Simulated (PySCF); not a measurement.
# C₅H₈Si: core binding energies at several levels of theory, part 4 of 4

PySCF 2.14.0. Atoms count from 0. Earlier steps stand in the parts before.

### 10 X-ray photoelectron lines: SCAN, non-relativistic

Job settings and geometry (Å):

```
{"job": {"kind": "xps", "x2c": false}, "charge": 0, "multiplicity": 1}
C      3.221294     0.812908     0.405701
C      2.286067     0.043896     0.355456
C      1.135043    -0.838329     0.322159
Si    -0.427026     0.006541     0.973043
C     -2.075966    -0.553690     0.329735
C     -1.590294     0.803495    -0.229122
H      4.056570     1.486466     0.448679
H      0.922285    -1.169951    -0.708578
H      1.328309    -1.749133     0.914702
H     -0.311419     0.539940     2.352531
H     -2.952982    -0.528109     0.986154
H     -2.120976    -1.385609    -0.382774
H     -1.324139     0.828393    -1.292144
H     -2.157764     1.690109     0.074608
```

With the program's defaults for keys left out, this is: delta-SCF UKS SCAN, pcX-2 on the ionised atom, pcseg-1 elsewhere, non-relativistic.

Log:

```text
ground state, core basis on atom 0 (C), 159 functions
  cycle   1  E = -484.48372333  |g| = 6.18e-01
  cycle   2  E = -484.36024466  |g| = 8.68e-01
  cycle   3  E = -484.58366251  |g| = 1.49e-01
  cycle   4  E = -484.58987955  |g| = 5.92e-02
  cycle   5  E = -484.59034331  |g| = 4.43e-02
  cycle   6  E = -484.59084807  |g| = 5.80e-03
  cycle   7  E = -484.59085734  |g| = 1.66e-03
  cycle   8  E = -484.59085687  |g| = 5.55e-04
  cycle   9  E = -484.59085662  |g| = 1.80e-04
  E(ground) = -484.63316540 Eh
hole in C 1s of atom 0
  cycle   1  E = -473.35999690  |g| = 1.50e+00
  cycle   2  E = -468.96936927  |g| = 2.64e+00
  cycle   3  E = -473.22856732  |g| = 1.06e+00
  cycle   4  E = -473.72145078  |g| = 6.61e-01
  cycle   5  E = -473.88361930  |g| = 3.35e-01
  cycle   6  E = -473.93581409  |g| = 7.37e-02
  cycle   7  E = -473.93892455  |g| = 2.83e-02
  cycle   8  E = -473.93947817  |g| = 1.65e-02
  cycle   9  E = -473.93974181  |g| = 7.32e-03
  cycle  10  E = -473.93986403  |g| = 4.96e-03
  cycle  11  E = -473.93991838  |g| = 2.55e-03
  cycle  12  E = -473.93992923  |g| = 8.18e-04
  cycle  13  E = -473.93992912  |g| = 3.99e-04
  E(ion) = -473.98113768 Eh   <S^2> = 0.8289   hole on atom = 1.000   binding energy = 289.856 eV
ground state, core basis on atom 1 (C), 159 functions
  cycle   1  E = -484.59117210  |g| = 4.95e-02
  cycle   2  E = -484.58949515  |g| = 8.62e-02
  cycle   3  E = -484.59124926  |g| = 2.74e-02
  cycle   4  E = -484.59143237  |g| = 7.66e-03
  cycle   5  E = -484.59144874  |g| = 1.18e-03
  cycle   6  E = -484.59145030  |g| = 2.99e-04
  E(ground) = -484.63389261 Eh
hole in C 1s of atom 1
  cycle   1  E = -473.34345566  |g| = 1.51e+00
  cycle   2  E = -467.90857098  |g| = 2.72e+00
  cycle   3  E = -472.89142864  |g| = 1.18e+00
  cycle   4  E = -473.78707118  |g| = 5.20e-01
  cycle   5  E = -473.84973775  |g| = 3.58e-01
  cycle   6  E = -473.90177262  |g| = 1.37e-01
  cycle   7  E = -473.91277443  |g| = 3.20e-02
  cycle   8  E = -473.91374513  |g| = 1.35e-02
  cycle   9  E = -473.91415529  |g| = 9.01e-03
  cycle  10  E = -473.91444047  |g| = 5.54e-03
  cycle  11  E = -473.91454866  |g| = 3.41e-03
  cycle  12  E = -473.91456711  |g| = 2.11e-03
  cycle  13  E = -473.91457108  |g| = 8.44e-04
  cycle  14  E = -473.91457240  |g| = 4.06e-04
  E(ion) = -473.95581514 Eh   <S^2> = 0.8738   hole on atom = 1.000   binding energy = 290.565 eV
ground state, core basis on atom 2 (C), 159 functions
  cycle   1  E = -484.58748524  |g| = 4.28e-02
  cycle   2  E = -484.58705760  |g| = 4.57e-02
  cycle   3  E = -484.58726486  |g| = 3.54e-02
  cycle   4  E = -484.58758063  |g| = 1.00e-02
  cycle   5  E = -484.58760638  |g| = 6.35e-04
  cycle   6  E = -484.58760464  |g| = 2.16e-04
  E(ground) = -484.62938232 Eh
hole in C 1s of atom 2
  cycle   1  E = -473.31759013  |g| = 1.51e+00
  cycle   2  E = -472.28015364  |g| = 1.99e+00
  cycle   3  E = -473.61446120  |g| = 7.17e-01
  cycle   4  E = -473.74694899  |g| = 5.14e-01
  cycle   5  E = -473.88695004  |g| = 1.02e-01
  cycle   6  E = -473.89069211  |g| = 5.07e-02
  cycle   7  E = -473.89213273  |g| = 1.28e-02
  cycle   8  E = -473.89223943  |g| = 5.22e-03
  cycle   9  E = -473.89226889  |g| = 2.27e-03
  cycle  10  E = -473.89228522  |g| = 1.65e-03
  cycle  11  E = -473.89229699  |g| = 1.16e-03
  cycle  12  E = -473.89230445  |g| = 8.42e-04
  cycle  13  E = -473.89230738  |g| = 5.20e-04
  cycle  14  E = -473.89230978  |g| = 2.60e-04
  E(ion) = -473.93284670 Eh   <S^2> = 0.7728   hole on atom = 1.000   binding energy = 291.068 eV
ground state, core basis on atom 3 (Si), 170 functions
  cycle   1  E = -484.62715037  |g| = 2.77e-02
  cycle   2  E = -484.62711101  |g| = 2.27e-02
  cycle   3  E = -484.62722664  |g| = 8.82e-03
  cycle   4  E = -484.62724409  |g| = 4.49e-03
  cycle   5  E = -484.62724912  |g| = 1.48e-03
  cycle   6  E = -484.62724959  |g| = 3.93e-04
  E(ground) = -484.62790059 Eh
hole in Si 1s of atom 3
  cycle   1  E = -415.87401040  |g| = 4.32e+00
  cycle   2  E = -415.63993806  |g| = 2.28e+00
  cycle   3  E = -416.08011482  |g| = 1.15e+00
  cycle   4  E = -416.70475324  |g| = 6.35e-01
  cycle   5  E = -416.85749889  |g| = 3.82e-01
  cycle   6  E = -416.93545428  |g| = 6.35e-02
  cycle   7  E = -416.93647532  |g| = 4.76e-02
  cycle   8  E = -416.93781961  |g| = 4.93e-03
  cycle   9  E = -416.93783018  |g| = 2.42e-03
  cycle  10  E = -416.93783316  |g| = 1.04e-03
  cycle  11  E = -416.93783409  |g| = 4.35e-04
  E(ion) = -416.94530718 Eh   <S^2> = 0.7531   hole on atom = 1.000   binding energy = 1841.737 eV
hole in Si 2p of atom 3
  cycle   1  E = -480.36387356  |g| = 1.24e+00
  cycle   2  E = -480.00284813  |g| = 1.28e+00
  cycle   3  E = -480.56321064  |g| = 4.72e-01
  cycle   4  E = -480.65155321  |g| = 2.95e-01
  cycle   5  E = -480.69241240  |g| = 1.06e-01
  cycle   6  E = -480.69810434  |g| = 3.13e-02
  cycle   7  E = -480.69863938  |g| = 8.96e-03
  cycle   8  E = -480.69868221  |g| = 2.88e-03
  cycle   9  E = -480.69868718  |g| = 9.87e-04
  cycle  10  E = -480.69868762  |g| = 5.22e-04
  cycle  11  E = -480.69868783  |g| = 2.31e-04
  E(ion) = -480.71077880 Eh   <S^2> = 0.7546   hole on atom = 1.002   binding energy = 106.590 eV
  2p3/2 = 106.408 eV   2p1/2 = 107.025 eV
ground state, core basis on atom 4 (C), 159 functions
  cycle   1  E = -484.58832653  |g| = 4.42e-02
  cycle   2  E = -484.58819377  |g| = 3.15e-02
  cycle   3  E = -484.58833628  |g| = 2.39e-02
  cycle   4  E = -484.58846074  |g| = 1.22e-02
  cycle   5  E = -484.58850006  |g| = 2.61e-03
  cycle   6  E = -484.58850160  |g| = 3.27e-04
  E(ground) = -484.63031289 Eh
hole in C 1s of atom 4
  cycle   1  E = -473.35179236  |g| = 1.51e+00
  cycle   2  E = -471.29713832  |g| = 2.30e+00
  cycle   3  E = -473.76187120  |g| = 5.21e-01
  cycle   4  E = -473.88178409  |g| = 2.91e-01
  cycle   5  E = -473.90600278  |g| = 2.43e-01
  cycle   6  E = -473.93600653  |g| = 6.34e-02
  cycle   7  E = -473.93800888  |g| = 1.09e-02
  cycle   8  E = -473.93808607  |g| = 4.61e-03
  cycle   9  E = -473.93810059  |g| = 2.27e-03
  cycle  10  E = -473.93810467  |g| = 9.85e-04
  cycle  11  E = -473.93810501  |g| = 4.94e-04
  E(ion) = -473.97871258 Eh   <S^2> = 0.7712   hole on atom = 1.000   binding energy = 289.845 eV
```

Wall time 51 s (1 thread of Arm Neoverse V1, shared host); peak memory 0.59 GiB.

Binding energies by hole, beside the orbital energy of the ground state; the difference holds orbital relaxation and, for a density functional, its self-interaction error:

```
       hole  stands for                                     environment  ΔSCF (eV; 2p as the shell's mean)  −ε (eV)   ⟨S²⟩
  C1s on C0          C0                          terminal alkyne carbon                             289.86    273.3  0.829
  C1s on C1          C1                                   alkyne carbon                  290.57 (doubtful)    273.7  0.874
  C1s on C2          C2                propargylic sp3 CH2 bonded to Si                             291.07    274.4  0.773
Si1s on Si3         Si3  silicon bonded to 3 C, H, in a 3-membered ring                            1841.74   1789.1  0.753
Si2p on Si3         Si3  silicon bonded to 3 C, H, in a 3-membered ring                             106.61     96.1  0.755
  C1s on C4      C4, C5                      three-membered-ring carbon                             289.84    273.4  0.771
```

Each hole run stands for the others of its class of like atoms.

Doubtful: the ion did not converge, its hole moved, or its ⟨S²⟩ is well above 0.75.

With the spin-orbit splitting: Si3 2p3/2 106.41, 2p1/2 107.03 eV. The table gives each 2p level as the mean over the whole 2p shell (two parts 2p3/2, one part 2p1/2), which differs a little from the single hole in the log.

### 11 Results

The summary covers parts 1 to 4.

| quantity | value |
| --- | --- |
| point group | C1 |
| rotational constants (main isotopes) | 8.16, 1.45, 1.38 GHz |
| C1s binding energies, SCAN/pcX-2 (standing for 4 of 5 atoms) | C2 291.17, C0 289.96, C4 289.95 eV |
| Si1s binding energies, SCAN/pcX-2 | Si3 1846.08 eV |
| Si2p binding energies, SCAN/pcX-2 | Si3 106.57 eV |
| C1s binding energies, B3LYP/pcX-2 | C2 291.19, C1 290.86, C0 290.17, C4 289.99 eV |
| Si1s binding energies, B3LYP/pcX-2 | Si3 1844.73 eV |
| Si2p binding energies, B3LYP/pcX-2 | Si3 106.55 eV |
| C1s binding energies, PBE0/pcX-2 | C2 290.70, C1 290.34, C0 289.61, C4 289.51 eV |
| Si1s binding energies, PBE0/pcX-2 | Si3 1843.91 eV |
| Si2p binding energies, PBE0/pcX-2 | Si3 106.23 eV |
| C1s binding energies, PBE/pcX-2 | C2 290.29, C1 289.87, C4 289.17, C0 289.16 eV |
| Si1s binding energies, PBE/pcX-2 | Si3 1842.76 eV |
| Si2p binding energies, PBE/pcX-2 | Si3 105.90 eV |
| C1s binding energies, HF/pcX-2 (standing for 3 of 5 atoms) | C2 291.01, C4 289.60 eV |
| Si1s binding energies, HF/pcX-2 | Si3 1846.89 eV |
| Si2p binding energies, HF/pcX-2 | Si3 105.98 eV |
| C1s binding energies, SCAN/pcX-1 (standing for 4 of 5 atoms) | C2 291.19, C0 290.02, C4 289.94 eV |
| Si1s binding energies, SCAN/pcX-1 | Si3 1846.17 eV |
| Si2p binding energies, SCAN/pcX-1 | Si3 106.74 eV |
| C1s binding energies, SCAN/def2-TZVP (standing for 4 of 5 atoms) | C2 291.57, C0 290.41, C4 290.38 eV |
| Si1s binding energies, SCAN/def2-TZVP | Si3 1849.92 eV |
| Si2p binding energies, SCAN/def2-TZVP | Si3 106.82 eV |
| C1s binding energies, SCAN/pcX-2, non-relativistic (standing for 4 of 5 atoms) | C2 291.07, C0 289.86, C4 289.84 eV |
| Si1s binding energies, SCAN/pcX-2, non-relativistic | Si3 1841.74 eV |
| Si2p binding energies, SCAN/pcX-2, non-relativistic | Si3 106.61 eV |

What this shows: Single values in the summary come from the first sound run of each kind (SCAN/pcX-2), which need not be the best level. The start of the PBE0/def2-SVP relaxation was shaken at random by about 0.01 Å, so part of the energy gained, and of the first lengths quoted, undoes that. Over 5 steps the energy fell by 0.160 eV; of the close pairs, Si3–C4 changed most, 1.920 to 1.857 Å. At SCAN/pcX-2: C2 (propargylic sp3 CH2 bonded to Si) binds its C1s electron 1.23 eV more tightly than C4 (three-membered-ring carbon). Only 4 of the 5 C atoms are covered by sound results. At B3LYP/pcX-2: C2 (propargylic sp3 CH2 bonded to Si) binds its C1s electron 1.20 eV more tightly than C4 (three-membered-ring carbon). At PBE0/pcX-2: The C1s levels kept as sound span 1.19 eV, from C4 (three-membered-ring carbon) up to C2 (propargylic sp3 CH2 bonded to Si). At PBE/pcX-2: C2 (propargylic sp3 CH2 bonded to Si) binds its C1s electron 1.14 eV more tightly than C0 (terminal alkyne carbon). At HF/pcX-2: C2 (propargylic sp3 CH2 bonded to Si) binds its C1s electron 1.41 eV more tightly than C4 (three-membered-ring carbon). Only 3 of the 5 C atoms are covered by sound results. At SCAN/def2-TZVP: C2 (propargylic sp3 CH2 bonded to Si) binds its C1s electron 1.19 eV more tightly than C4 (three-membered-ring carbon). At SCAN/pcX-2, non-relativistic: The C1s levels kept as sound span 1.22 eV, from C4 (three-membered-ring carbon) up to C2 (propargylic sp3 CH2 bonded to Si).
